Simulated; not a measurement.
# KSr3Mg: one candidate of a structure search

The task: take a trial cell of KSr3Mg to zero force and stress.

Program: an electronic-structure code. Level of theory: DFT PBE, scalar-relativistic, plane waves, PAW. These are calculated values, not measurements.

**1. Starting point**

Symmetry: P6/mmm, No. 191, hexagonal system. Conventional cell: a = 5.773 Å, b = 5.773 Å, c = 5.355 Å, α = 90.00°, β = 90.00°, γ = 120.00°. Around K (site symmetry 6/mmm) lie 2 Mg at 2.68 Å. Around Sr (site symmetry mmm) lie 4 Sr at 2.89 Å and 2 Mg at 2.89 Å. Mg (site symmetry 6/mmm) is surrounded by 2 K at 2.68 Å and 6 Sr at 2.89 Å.

Structure file:

```cif
data_structure
_symmetry_space_group_name_H-M 'P 1'
_symmetry_Int_Tables_number 1
_cell_length_a 5.7732
_cell_length_b 5.7732
_cell_length_c 5.3554
_cell_angle_alpha 90.000
_cell_angle_beta 90.000
_cell_angle_gamma 120.000
_cell_volume 154.58
loop_
_atom_site_label
_atom_site_type_symbol
_atom_site_fract_x
_atom_site_fract_y
_atom_site_fract_z
_atom_site_occupancy
K1 K 0.00000 0.00000 0.00000 1
Sr1 Sr 0.50000 0.00000 0.50000 1
Sr2 Sr 0.00000 0.50000 0.50000 1
Sr3 Sr 0.50000 0.50000 0.50000 1
Mg1 Mg 0.00000 0.00000 0.50000 1
```

The cell is invented: random cell by space group and Wyckoff sites (P6/mmm, No. 191). Its size is a rough estimate.

**2. Probe: one point on a coarse mesh**

The input, input.yaml:

```yaml
crystal:
  lattice:
    - [5.77324658, 0.0, 0.0]
    - [-2.88662329, 4.9997782, 0.0]
    - [0.0, 0.0, 5.35543123]
  atoms:
    - { symbol: K, position: [0.0, 0.0, 0.0] }
    - { symbol: Sr, position: [0.5, 0.0, 0.5] }
    - { symbol: Sr, position: [0.0, 0.5, 0.5] }
    - { symbol: Sr, position: [0.5, 0.5, 0.5] }
    - { symbol: Mg, position: [0.0, 0.0, 0.5] }
basis:
  ecutwfc: 420
kpoints:
  mp_grid: { grid: [3, 3, 4] }
hamiltonian:
  xc: pbe
scf:
  occupations: { method: gaussian, width: 0.1 }
  lower_state_search: "off"
output:
  forces: true
  stress: true
  eigenvalues: true
```

The run is started by

```sh
> dft run input.yaml --threads 1 --pin off --max-ram 2560MiB --backend cpu --events-out ev --progress --plain --runs-dir out
```

The program printed, shortened:

```text
[...]
SCF converged after 8 iterations
Free energy (F): -14084.404657 eV
[...]
E sigma→0 (E₀):  -14084.381961 eV
Entropy (-TS):   -0.045394 eV (-9.079 meV/atom)
Fermi energy:    7.956317 eV
[...]
--- Forces (eV/Å), atoms counted from 1 ---
  atom   1  K      0.00000000     0.00000000     0.00000000
  atom   2  Sr     0.00000000     0.00000000     0.00000000
  atom   3  Sr     0.00000000     0.00000000     0.00000000
  atom   4  Sr     0.00000000     0.00000000     0.00000000
  atom   5  Mg     0.00000000     0.00000000     0.00000000
[...]
--- Stress (GPa, compression-positive) ---
       25.612250       0.000000       0.000000
        0.000000      25.612250       0.000000
        0.000000       0.000000      10.056952
  P = ⅓ Tr σ = 20.4272 GPa (204.272 kbar)
--- Band table (eV; the first three rows and the last of 9) ---
[...]
```

It took 3 s on 1 thread of Arm Neoverse V1, shared host; peak memory 0.36 GiB.

From the probe: pressure 20.4 GPa, largest force 0.00 eV/Å, gap on this mesh none (metal). A guess like this is first relaxed loosely on the coarse mesh.

**3. Rough relaxation on the coarse mesh**

Changes to input.yaml since step 2:

```diff
@@ -24 +24,6 @@
   eigenvalues: true
+relax:
+  adjacent_minimum: "off"
+  f_tol: 0.04
+  max_steps: 70
+  cell: { stress_tol: 0.4 }
```

The run is started by

```sh
> dft run input.yaml --threads 1 --pin off --max-ram 2560MiB --backend cpu --events-out ev --progress --plain --runs-dir out
```

The program printed:

```text
Warning: RAYON_NUM_THREADS=1 ignored (pool sized by the plan → 1); use --threads N
Engine: dft, aarch64-unknown-linux-gnu
Pseudopotentials: kind: paw
Pseudopotential: K, paw, valence charge 9, recommended cutoff 420 eV (normal), K.paw
Pseudopotential: Sr, paw, valence charge 10, recommended cutoff 420 eV (normal), Sr.paw
Pseudopotential: Mg, paw, valence charge 10, recommended cutoff 420 eV (normal), Mg.paw
Functional definition: PBE
  parameter kappa = 0.804
  parameter beta = 0.06672455060314922
  exchange = pbe_x(kappa = kappa, mu = beta*pi^2/3)
  correlation = pbe_c(beta = beta)
Crystal: 5 atoms, lattice volume = 154.584 Å³
Basis set: ecut = 420 eV, 3005 PW (Γ), exchange–correlation on 80×80×72 points (8 copies of the dense FFT grid, shifted against one another)
Bands: 30, of which v1, the nominal top of the filled ones, is band 25 counted from 1 (24 counted from 0)
Symmetry: 24 space group operations
Space group: P6/mmm (ITA 191), of the structure as read, at distance tolerance 5.4e-5 Å
k-points: 9 of 36
Non-local potential: K, projectors of the file, l = 0: 3, l = 1: 2, l = 2: 2
Non-local potential: Sr, projectors of the file, l = 0: 3, l = 1: 2, l = 2: 2
Non-local potential: Mg, projectors of the file, l = 0: 3, l = 1: 2, l = 2: 1
PAW form: soft (Blöchl's): semilocal exchange-correlation on the pseudo side does not see the compensation charge
PAW one-centre angular grid: K, 110 points (default); XC on 64 Gauss nodes
PAW one-centre angular grid: Sr, 110 points (default); XC on 64 Gauss nodes
PAW one-centre angular grid: Mg, 110 points (default); XC on 64 Gauss nodes
Initial density: superposition of atomic densities (neutral atoms: chi_scale 0, normalization atom), corrected by the library's trained network
Initial wavefunctions: pseudopotential atomic-orbital guess
Functional: x = pbe(κ = 0.804, μ = 0.2195149727645171), c = pbe(β = 0.06672455060314922)
SCF iter   1: F=—  HF=-14084.421266 eV  |F-HF|=—  |Δ(HF+E_count)|=         —  Δρ=4.79e-3  dr2=9.55e-2  ethr=1.77e-3  ⟨swp⟩=10.9  Hψ=1679  notcnv=0
preconditioner: auto → Kerker (q_TF=auto, 2.253 Å⁻¹)  [metal: Δε(μ)=0.034 eV  Ē_g=2.219 eV  σ=0.100 eV  W_gap=0.18  n_scr=26 (ndim 8)  ℏωp=9.0 eV  f_vac=0.000  D(μ)=9.63/eV (n_scr^D=94)]
SCF iter   2: F=—  HF=-14084.411653 eV  |F-HF|=—  |Δ(HF+E_count)|=   9.61e-3  Δρ=2.96e-3  dr2=3.84e-2  ethr=1.95e-4  ⟨swp⟩=1.3  Hψ=345  notcnv=0
SCF iter   3: F=—  HF=-14084.404951 eV  |F-HF|=—  |Δ(HF+E_count)|=   6.70e-3  Δρ=5.90e-4  dr2=1.68e-3  ethr=7.84e-5  ⟨swp⟩=2.0  Hψ=317  notcnv=0
SCF iter   4: F=—  HF=-14084.404672 eV  |F-HF|=—  |Δ(HF+E_count)|=   2.78e-4  Δρ=2.45e-4  dr2=1.79e-4  ethr=3.43e-6  ⟨swp⟩=2.0  Hψ=439  notcnv=0
SCF iter   5: F=—  HF=-14084.404642 eV  |F-HF|=—  |Δ(HF+E_count)|=   2.99e-5  Δρ=9.36e-5  dr2=2.42e-5  ethr=3.65e-7  ⟨swp⟩=2.0  Hψ=487  notcnv=0
SCF iter   6: F=—  HF=-14084.404658 eV  |F-HF|=—  |Δ(HF+E_count)|=   1.59e-5  Δρ=3.30e-5  dr2=3.34e-6  ethr=4.94e-8  ⟨swp⟩=2.0  Hψ=487  notcnv=0
SCF iter   7: F=—  HF=-14084.404657 eV  |F-HF|=—  |Δ(HF+E_count)|=   4.94e-7  Δρ=8.94e-6  dr2=1.41e-7  ethr=6.81e-9  ⟨swp⟩=2.0  Hψ=481  notcnv=0
SCF iter   8: F=-14084.404657 eV  HF=-14084.404658 eV  |F-HF|=4.52e-9  |Δ(HF+E_count)|=   1.43e-8  Δρ=2.10e-6  dr2=1.52e-8  ethr=2.04e-10  ⟨swp⟩=7.4  Hψ=1322  notcnv=0
SCF 1 converged in 8 iterations: F = -14084.404657 eV  dr2 = 1.52e-8
relax step   1: F+E_penalty+E_count = -14084.40465750 eV  Δ(F+E_penalty+E_count) = +0.000e0 eV  max|allowed force component| = 6.337e-30 eV/Å  Δτ_max = 0.0000 Å  P = +20.427 GPa  Ω = 154.584 Å³  (8 SCF iters, dr2 threshold 1.00e-7 eV, accepted)
Crystal: 5 atoms, lattice volume = 173.346 Å³
Basis set: ecut = 420 eV, 3409 PW (Γ), exchange–correlation on 80×80×72 points (8 copies of the dense FFT grid, shifted against one another)
Initial density: handed on by an earlier stage of this run
Initial wavefunctions: those handed on with the density
iter 1 solved again at ethr=6.87e-4 eV; its pass at ethr=3.10e-3 eV (dr2=3.37e-1 eV) is discarded
SCF iter   1: F=—  HF=-14086.743494 eV  |F-HF|=—  |Δ(HF+E_count)|=         —  Δρ=7.34e-3  dr2=3.37e-1  ethr=6.87e-4  ⟨swp⟩=1.1  Hψ=1552  notcnv=0
preconditioner: auto → Kerker (q_TF=auto, 2.210 Å⁻¹)  [metal: Δε(μ)=0.051 eV  Ē_g=2.256 eV  σ=0.100 eV  W_gap=0.27  n_scr=26 (ndim 8)  ℏωp=8.5 eV  f_vac=0.000  D(μ)=14.41/eV (n_scr^D=162)]
SCF iter   2: F=—  HF=-14086.694550 eV  |F-HF|=—  |Δ(HF+E_count)|=   4.89e-2  Δρ=4.23e-3  dr2=1.22e-1  ethr=6.87e-4  ⟨swp⟩=1.0  Hψ=270  notcnv=0
SCF iter   3: F=—  HF=-14086.668093 eV  |F-HF|=—  |Δ(HF+E_count)|=   2.65e-2  Δρ=1.09e-3  dr2=5.43e-3  ethr=2.48e-4  ⟨swp⟩=2.0  Hψ=338  notcnv=0
SCF iter   4: F=—  HF=-14086.667157 eV  |F-HF|=—  |Δ(HF+E_count)|=   9.36e-4  Δρ=3.82e-4  dr2=6.23e-4  ethr=1.11e-5  ⟨swp⟩=2.0  Hψ=406  notcnv=0
SCF iter   5: F=—  HF=-14086.667076 eV  |F-HF|=—  |Δ(HF+E_count)|=   8.01e-5  Δρ=1.54e-4  dr2=5.77e-5  ethr=1.27e-6  ⟨swp⟩=2.0  Hψ=492  notcnv=0
SCF iter   6: F=—  HF=-14086.667119 eV  |F-HF|=—  |Δ(HF+E_count)|=   4.29e-5  Δρ=4.69e-5  dr2=6.27e-6  ethr=1.18e-7  ⟨swp⟩=2.1  Hψ=486  notcnv=0
SCF iter   7: F=—  HF=-14086.667120 eV  |F-HF|=—  |Δ(HF+E_count)|=   1.00e-6  Δρ=1.58e-5  dr2=5.45e-7  ethr=1.28e-8  ⟨swp⟩=2.0  Hψ=494  notcnv=0
SCF iter   8: F=-14086.667121 eV  HF=-14086.667121 eV  |F-HF|=1.57e-8  |Δ(HF+E_count)|=   1.61e-7  Δρ=5.37e-6  dr2=9.47e-8  ethr=1.02e-9  ⟨swp⟩=8.3  Hψ=1303  notcnv=0
SCF 2 converged in 8 iterations: F = -14086.667121 eV  dr2 = 9.47e-8
relax step   2: F+E_penalty+E_count = -14086.66712054 eV  Δ(F+E_penalty+E_count) = -2.262e0 eV  max|allowed force component| = 2.472e-30 eV/Å  Δτ_max = 0.0000 Å  P = +14.723 GPa  Ω = 173.346 Å³  energy of the carried Pulay correction = -4.376e-4 eV  (8 SCF iters, dr2 threshold 5.00e-7 eV, accepted)
Crystal: 5 atoms, lattice volume = 193.880 Å³
Basis set: ecut = 420 eV, 3811 PW (Γ), exchange–correlation on 80×80×72 points (8 copies of the dense FFT grid, shifted against one another)
iter 1 solved again at ethr=6.70e-4 eV; its pass at ethr=3.10e-3 eV (dr2=3.28e-1 eV) is discarded
SCF iter   1: F=—  HF=-14088.562360 eV  |F-HF|=—  |Δ(HF+E_count)|=         —  Δρ=6.94e-3  dr2=3.29e-1  ethr=6.70e-4  ⟨swp⟩=1.6  Hψ=1376  notcnv=0
preconditioner: auto → Kerker (q_TF=auto, 2.169 Å⁻¹)  [metal: Δε(μ)=0.070 eV  Ē_g=2.177 eV  σ=0.100 eV  W_gap=0.34  n_scr=26 (ndim 8)  ℏωp=8.0 eV  f_vac=0.000  D(μ)=11.58/eV (n_scr^D=130)]
SCF iter   2: F=—  HF=-14088.518357 eV  |F-HF|=—  |Δ(HF+E_count)|=   4.40e-2  Δρ=3.68e-3  dr2=1.02e-1  ethr=6.70e-4  ⟨swp⟩=1.2  Hψ=281  notcnv=0
SCF iter   3: F=—  HF=-14088.498451 eV  |F-HF|=—  |Δ(HF+E_count)|=   1.99e-2  Δρ=1.10e-3  dr2=9.62e-3  ethr=2.09e-4  ⟨swp⟩=2.0  Hψ=376  notcnv=0
SCF iter   4: F=—  HF=-14088.496729 eV  |F-HF|=—  |Δ(HF+E_count)|=   1.72e-3  Δρ=4.49e-4  dr2=9.27e-4  ethr=1.96e-5  ⟨swp⟩=2.0  Hψ=386  notcnv=0
SCF iter   5: F=—  HF=-14088.496620 eV  |F-HF|=—  |Δ(HF+E_count)|=   1.09e-4  Δρ=2.08e-4  dr2=1.11e-4  ethr=1.89e-6  ⟨swp⟩=2.0  Hψ=491  notcnv=0
SCF iter   6: F=—  HF=-14088.496705 eV  |F-HF|=—  |Δ(HF+E_count)|=   8.47e-5  Δρ=4.88e-5  dr2=8.96e-6  ethr=2.27e-7  ⟨swp⟩=2.1  Hψ=489  notcnv=0
SCF iter   7: F=—  HF=-14088.496708 eV  |F-HF|=—  |Δ(HF+E_count)|=   2.64e-6  Δρ=1.47e-5  dr2=7.29e-7  ethr=1.83e-8  ⟨swp⟩=2.4  Hψ=403  notcnv=0
SCF iter   8: F=-14088.496708 eV  HF=-14088.496708 eV  |F-HF|=1.46e-8  |Δ(HF+E_count)|=   3.02e-7  Δρ=4.02e-6  dr2=7.01e-8  ethr=1.02e-9  ⟨swp⟩=8.2  Hψ=1235  notcnv=0
SCF 3 converged in 8 iterations: F = -14088.496708 eV  dr2 = 7.01e-8
relax step   3: F+E_penalty+E_count = -14088.49670784 eV  Δ(F+E_penalty+E_count) = -1.830e0 eV  max|allowed force component| = 1.261e-29 eV/Å  Δτ_max = 0.0000 Å  P = +11.007 GPa  Ω = 193.880 Å³  energy of the carried Pulay correction = -8.630e-4 eV  (8 SCF iters, dr2 threshold 5.00e-7 eV, accepted)
[... from here on, the SCF cycles and remarks between the steps are left out ...]
relax step   4: F+E_penalty+E_count = -14089.89082579 eV  Δ(F+E_penalty+E_count) = -1.394e0 eV  max|allowed force component| = 5.656e-29 eV/Å  Δτ_max = 0.0000 Å  P = +7.639 GPa  Ω = 215.140 Å³  energy of the carried Pulay correction = -1.256e-3 eV  (7 SCF iters, dr2 threshold 5.00e-7 eV, accepted)
relax step   5: F+E_penalty+E_count = -14090.88007163 eV  Δ(F+E_penalty+E_count) = -9.892e-1 eV  max|allowed force component| = 6.304e-30 eV/Å  Δτ_max = 0.0000 Å  P = +4.806 GPa  Ω = 238.546 Å³  energy of the carried Pulay correction = -1.641e-3 eV  (7 SCF iters, dr2 threshold 5.00e-7 eV, accepted)
relax step   6: F+E_penalty+E_count = -14091.51753691 eV  Δ(F+E_penalty+E_count) = -6.375e-1 eV  max|allowed force component| = 2.603e-29 eV/Å  Δτ_max = 0.0000 Å  P = +2.462 GPa  Ω = 266.132 Å³  energy of the carried Pulay correction = -2.040e-3 eV  (7 SCF iters, dr2 threshold 5.00e-7 eV, accepted)
relax step   7: F+E_penalty+E_count = -14091.80865894 eV  Δ(F+E_penalty+E_count) = -2.911e-1 eV  max|allowed force component| = 6.149e-29 eV/Å  Δτ_max = 0.0000 Å  P = +0.511 GPa  Ω = 298.650 Å³  energy of the carried Pulay correction = -2.444e-3 eV  (7 SCF iters, dr2 threshold 5.00e-7 eV, accepted)
relax step   8: F+E_penalty+E_count = -14091.83302165 eV  Δ(F+E_penalty+E_count) = -2.436e-2 eV  max|allowed force component| = 7.087e-30 eV/Å  Δτ_max = 0.0000 Å  P = -0.027 GPa  Ω = 310.967 Å³  energy of the carried Pulay correction = -2.579e-3 eV  (6 SCF iters, dr2 threshold 5.00e-7 eV, accepted)
relax step   9: F+E_penalty+E_count = -14092.11892153 eV  Δ(F+E_penalty+E_count) = -2.859e-1 eV  max|allowed force component| = 8.493e-30 eV/Å  Δτ_max = 0.0000 Å  P = +1.123 GPa  Ω = 310.967 Å³  stress off target by 1.29e0 GPa  SCF on the basis re-selected at this cell (its energy is not comparable with the rows above)  (8 SCF iters)
relax step  10: F+E_penalty+E_count = -14092.23300732 eV  Δ(F+E_penalty+E_count) = -1.141e-1 eV  max|allowed force component| = 1.182e-29 eV/Å  Δτ_max = 0.0000 Å  P = +0.548 GPa  Ω = 335.013 Å³  energy of the carried Pulay correction = -2.567e-4 eV  (6 SCF iters, dr2 threshold 5.00e-7 eV, accepted)
relax step  11: F+E_penalty+E_count = -14092.27832344 eV  Δ(F+E_penalty+E_count) = -4.532e-2 eV  max|allowed force component| = 3.997e-30 eV/Å  Δτ_max = 0.0000 Å  P = -0.055 GPa  Ω = 368.141 Å³  energy of the carried Pulay correction = -8.147e-4 eV  (5 SCF iters, dr2 threshold 5.00e-7 eV, accepted)
Basis set: ecut = 420 eV, 7217 PW (Γ), exchange–correlation on 108×108×96 points (8 copies of the dense FFT grid, shifted against one another)
iter 1 solved again at ethr=5.69e-7 eV; its pass at ethr=3.10e-3 eV (dr2=2.79e-4 eV) is discarded
SCF iter   1: F=—  HF=-14092.278713 eV  |F-HF|=—  |Δ(HF+E_count)|=         —  Δρ=5.14e-5  dr2=1.42e-6  ethr=5.69e-7  ⟨swp⟩=5.4  Hψ=2475  notcnv=0
preconditioner: auto → LDOS  [metal: Δε(μ)=0.006 eV  Ē_g=2.006 eV  σ=0.100 eV  W_gap=0.04  n_scr=46 (ndim 8)  ℏωp=5.8 eV  f_vac=0.088  D(μ)=4.48/eV (n_scr^D=20)  β→1.0]
SCF iter   2: F=—  HF=-14092.279012 eV  |F-HF|=—  |Δ(HF+E_count)|=   2.99e-4  Δρ=6.36e-6  dr2=2.68e-7  ethr=2.91e-9  ⟨swp⟩=2.6  Hψ=504  notcnv=0
SCF iter   3: F=—  HF=-14092.279012 eV  |F-HF|=—  |Δ(HF+E_count)|=   1.37e-8  Δρ=2.46e-6  dr2=4.88e-8  ethr=5.46e-10  ⟨swp⟩=2.1  Hψ=490  notcnv=0
SCF iter   4: F=—  HF=-14092.279012 eV  |F-HF|=—  |Δ(HF+E_count)|=   9.76e-9  Δρ=1.09e-6  dr2=6.84e-9  ethr=9.95e-11  ⟨swp⟩=2.0  Hψ=493  notcnv=0
SCF iter   5: F=-14092.279012 eV  HF=-14092.279012 eV  |F-HF|=4.57e-9  |Δ(HF+E_count)|=   1.44e-8  Δρ=5.39e-7  dr2=1.25e-9  ethr=6.53e-12  ⟨swp⟩=6.0  Hψ=1168  notcnv=0
SCF 12 converged in 5 iterations: F = -14092.279012 eV  dr2 = 1.25e-9
relax step  12: F+E_penalty+E_count = -14092.27901194 eV  Δ(F+E_penalty+E_count) = -6.885e-4 eV  max|allowed force component| = 2.119e-30 eV/Å  Δτ_max = 0.0000 Å  P = -0.054 GPa  Ω = 368.141 Å³  stress off target by 9.03e-2 GPa  SCF on the basis re-selected at this cell (its energy is not comparable with the rows above)  (5 SCF iters)
basis re-selected at this cell: Δ(F+E_penalty+E_count) = -6.885e-4 eV, ΔP = +0.001 GPa vs the last step (what re-selecting the basis moved, of the pressure what is left beyond the Pulay correction that the steps carried, after the strain that the cell walked since its last selection, with what the two solves' SCF thresholds leave and, on support functions, any second-order correction that the steps lacked; it is no measure of the basis error at this ecutwfc). The dense FFT grid was sized anew with the basis: this SCF ran on 54×54×48 points, the steps before it on 54×54×45, so part of this shift can come from that change (see relax.cell in the input reference). This SCF's stress stands 9.03e-2 GPa from its target on what of the cell is left free (relax.cell.stress_tol is 4.00e-1 GPa) and its largest allowed force component is 2.12e-30 eV/Å (relax.f_tol is 4.00e-2 eV/Å): within both
SCF converged after 5 iterations
Free energy (F): -14092.279012 eV
Harris-Foulkes:  -14092.279012 eV  (|F-HF|=4.57e-9)
Internal energy: -14092.256603 eV  (E = F + TS)
E sigma→0 (E₀):  -14092.267807 eV
Entropy (-TS):   -0.022409 eV (-4.482 meV/atom)
Fermi energy:    2.278196 eV
--- Per-component energies (eV) ---
  E_band       = -1031.677966
  E_kinetic    = 1047.807381
  E_local      = -5881.978776  (includes V_loc(G=0)·N_el)
  E_nonlocal   = 718.578624
  E_hartree    = 1969.031499
  E_xc         = -672.946254
  E_vxc        = -673.584405  (∫ρ·V_xc dr)
  E_paw        = -9159.153076  (= ΣΔE_a)
  E_vpaw       = -180.563152  (= ΣTr[D̂ρ^β])
  E_aug_tail   = -0.000010  (compensation charges beyond the density's cutoff)
  E_ewald      = -2113.595991
  E_smearing   = -0.022409  (= −TS)
  E_closure    = 0.000000  (closes the sum)
  Σ components = -14092.279012   (vs F -14092.279012, Δ=0.00e0)
--- Forces (eV/Å), atoms counted from 1 ---
  atom   1  K      0.00000000    -0.00000000     0.00000000
  atom   2  Sr     0.00000000    -0.00000000     0.00000000
  atom   3  Sr     0.00000000    -0.00000000     0.00000000
  atom   4  Sr     0.00000000     0.00000000     0.00000000
  atom   5  Mg    -0.00000000     0.00000000     0.00000000
  max |Σ_I F_I| component: 5.26e-31 eV/Å
--- Stress (GPa, compression-positive) ---
       -0.090259      -0.000000       0.000000
       -0.000000      -0.090259       0.000000
        0.000000       0.000000       0.019375
  P = ⅓ Tr σ = -0.0537 GPa (-0.537 kbar)
--- Band table (eV; the first three rows and the last of 9) ---
  k-point 0: bands = ["-74.1071", "-40.8881", "-40.8524", "-40.8524", "-34.7791", "-34.7590", "-34.7590", "-29.4508", "-16.9037", "-16.8396", "-16.8052", "-16.8052", "-16.7630", "-16.7630", "-16.6080", "-16.5974", "-16.5974", "-12.9474", "-12.9392", "-12.9392", "-1.2184", "0.8742", "2.1961", "2.1961", "2.4036", "2.4036", "2.4437", "2.7550", "2.9041", "3.0218"]
  k-point 1: bands = ["-74.1071", "-40.8881", "-40.8524", "-40.8524", "-34.7791", "-34.7590", "-34.7590", "-29.4507", "-16.9037", "-16.8397", "-16.8053", "-16.8053", "-16.7630", "-16.7630", "-16.6080", "-16.5974", "-16.5974", "-12.9482", "-12.9392", "-12.9392", "-1.1121", "0.9508", "1.7113", "2.2739", "2.2739", "2.4375", "2.4375", "2.7106", "3.2103", "3.2520"]
  k-point 2: bands = ["-74.1071", "-40.8881", "-40.8524", "-40.8524", "-34.7791", "-34.7590", "-34.7590", "-29.4507", "-16.9037", "-16.8398", "-16.8054", "-16.8054", "-16.7630", "-16.7630", "-16.6080", "-16.5974", "-16.5974", "-12.9490", "-12.9392", "-12.9392", "-0.9859", "1.0370", "1.2803", "2.3582", "2.3582", "2.4823", "2.4823", "2.6115", "3.1118", "3.1118"]
  k-point 8: bands = ["-74.1071", "-40.8881", "-40.8524", "-40.8524", "-34.7691", "-34.7691", "-34.7590", "-29.4507", "-16.8227", "-16.8227", "-16.8054", "-16.7866", "-16.7866", "-16.7184", "-16.6522", "-16.6522", "-16.6439", "-12.9489", "-12.9392", "-12.9392", "-0.2432", "0.6851", "0.6851", "1.6761", "2.2803", "2.2803", "2.6030", "2.6030", "3.4636", "3.7645"]
--- Relaxed structure (10 steps of the walk, 10 accepted, 2 SCFs on fresh bases) ---
  F+E_penalty+E_count = -14092.27901194 eV   max|allowed force component| = 2.119e-30 eV/Å   (the final SCF, on the basis selected at the relaxed cell)
  cell:  # Å, volume = 368.1412 Å³
    - [7.874176924590642, 0.0, 0.0]
    - [-3.937088462295321, 6.819237250588718, 0.0]
    - [0.0, 0.0, 6.856041166228046]
  atoms:
    - { symbol: K, position: [1.7443769112226493e-34, 4.142876642188659e-35, 0.0] }
    - { symbol: Sr, position: [0.5, -3.629523323490726e-35, 0.5] }
    - { symbol: Sr, position: [0.0, 0.5, 0.5] }
    - { symbol: Sr, position: [0.5, 0.5, 0.5] }
    - { symbol: Mg, position: [-2.410086841150352e-35, 3.2438813763350106e-36, 0.5] }
```

It took 47 s on 1 thread of Arm Neoverse V1, shared host; peak memory 0.51 GiB.

Relaxation path:

| step | energy from step 1 (eV/cell) | largest force component (eV/Å) | pressure (GPa) | volume (Å³) |
| --- | --- | --- | --- | --- |
| 1 | 0.0000 | 0.0000 | 20.43 | 154.58 |
| 2 | -2.2625 | 0.0000 | 14.72 | 173.35 |
| 3 | -4.0921 | 0.0000 | 11.01 | 193.88 |
| 4 | -5.4862 | 0.0000 | 7.64 | 215.14 |
| 5 | -6.4754 | 0.0000 | 4.81 | 238.55 |
| 6 | -7.1129 | 0.0000 | 2.46 | 266.13 |
| 7 | -7.4040 | 0.0000 | 0.51 | 298.65 |
| 8 | -7.4284 | 0.0000 | -0.03 | 310.97 |
| 9 | -7.7143 | 0.0000 | 1.12 | 310.97 |
| 10 | -7.8284 | 0.0000 | 0.55 | 335.01 |
| 11 | -7.8737 | 0.0000 | -0.05 | 368.14 |
| 12 | -7.8744 | 0.0000 | -0.05 | 368.14 |

Step 1 is the start. Steps 9, 12 each repeat the geometry before them on a plane-wave basis chosen anew, so the energy can jump there without any move.

|  | before | after | change |
| --- | --- | --- | --- |
| a (Å) | 5.773 | 7.874 | +36.4 % |
| b (Å) | 5.773 | 7.874 | +36.4 % |
| c (Å) | 5.355 | 6.856 | +28.0 % |
| volume (Å³/atom) | 30.92 | 73.63 | +138.1 % |
| shortest distance (Å) | 2.678 | 3.428 | +28.0 % |
| space group (0.01 Å) | P6/mmm | P6/mmm | same |

Forces and stress were held to the start's 24 operations: a distortion of lower symmetry was not tested.

(Continued in part 2 of 2.)
